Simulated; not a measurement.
**LaNi2P2 (ThCr2Si2 type): a single-point run**

Aim: a sound single-point run of LaNi2P2 (ThCr2Si2 type). The structure is shown as the input types it.

Program: an electronic-structure code. Level of theory: DFT PBE, scalar-relativistic, plane waves, PAW. These are calculated values, not measurements.

7 further runs of the same task are left out: 4 that didn't finish, 3 set aside as unsound or not needed. Runs told in other sessions of the task aren't counted.

## Step 1: The system as given

The structure is tetragonal, space group I4/mmm (No. 139). The conventional cell has a = 4.004 Å, b = 4.004 Å, c = 9.647 Å, α = 90.00°, β = 90.00°, γ = 90.00°. Around La (site symmetry 4/mmm) lie 10 P at 3.10 to 3.56 Å and 8 Ni at 3.13 Å. Around Ni (site symmetry -4m2) lie 4 P at 2.31 Å. Around P (site symmetry 4mm) lie 4 Ni at 2.31 Å and 1 P at 2.53 Å and 4 La at 3.10 Å.

Structure file:

```cif
data_structure
_symmetry_space_group_name_H-M 'P 1'
_symmetry_Int_Tables_number 1
_cell_length_a 5.5929
_cell_length_b 5.5929
_cell_length_c 5.5929
_cell_angle_alpha 138.051
_cell_angle_beta 138.051
_cell_angle_gamma 60.824
_cell_volume 77.33
loop_
_atom_site_label
_atom_site_type_symbol
_atom_site_fract_x
_atom_site_fract_y
_atom_site_fract_z
_atom_site_occupancy
La1 La 0.00000 0.00000 0.00000 1
Ni1 Ni 0.75000 0.25000 0.50000 1
Ni2 Ni 0.25000 0.75000 0.50000 1
P1 P 0.36866 0.36866 0.00000 1
P2 P 0.63134 0.63134 0.00000 1
```

## Step 2: Input and run

Contents of input.yaml:

```yaml
crystal:
  lattice:
    - [-2.001972404967, 2.001972404967, 4.823356696019]
    - [2.001972404967, -2.001972404967, 4.823356696019]
    - [2.001972404967, 2.001972404967, -4.823356696019]
  atoms:
    - { symbol: La, position: [3.402035722168e-20, 3.402035722168e-20, 4.359899857521e-34], spin: 2.0 }
    - { symbol: Ni, position: [0.75, 0.25, 0.5], spin: 0.8 }
    - { symbol: Ni, position: [0.25, 0.75, 0.5], spin: -0.8 }
    - { symbol: P, position: [0.3686625992931, 0.3686625992931, -9.81045130199e-35] }
    - { symbol: P, position: [0.6313374007069, 0.6313374007069, 3.673257753065e-33] }
basis:
  ecutwfc: 420
  ecutrho_ratio: 4
kpoints:
  mp_grid: { grid: [8, 8, 8] }
hamiltonian:
  xc: pbe
scf:
  occupations: { method: gaussian, width: 0.05 }
  max_iter: 100
output:
  forces: true
  stress: true
```

Run with:

```
dft run input.yaml --threads 8 --pin off --max-ram 12288MiB --backend cpu --events-out ev --progress --plain --runs-dir out
```

What happens when this is run?

The run ended at the input check. The line that matters: «inconsistent input (magnetization.spin_polarized): false but per-atom `spin:`, `per_species`, `initial_magnetization`, `magnetic_field`, or `spin_locking` is set»

Starting moments are given, but spin polarisation is off.

Fix: switch spin polarisation on, or remove the moments.
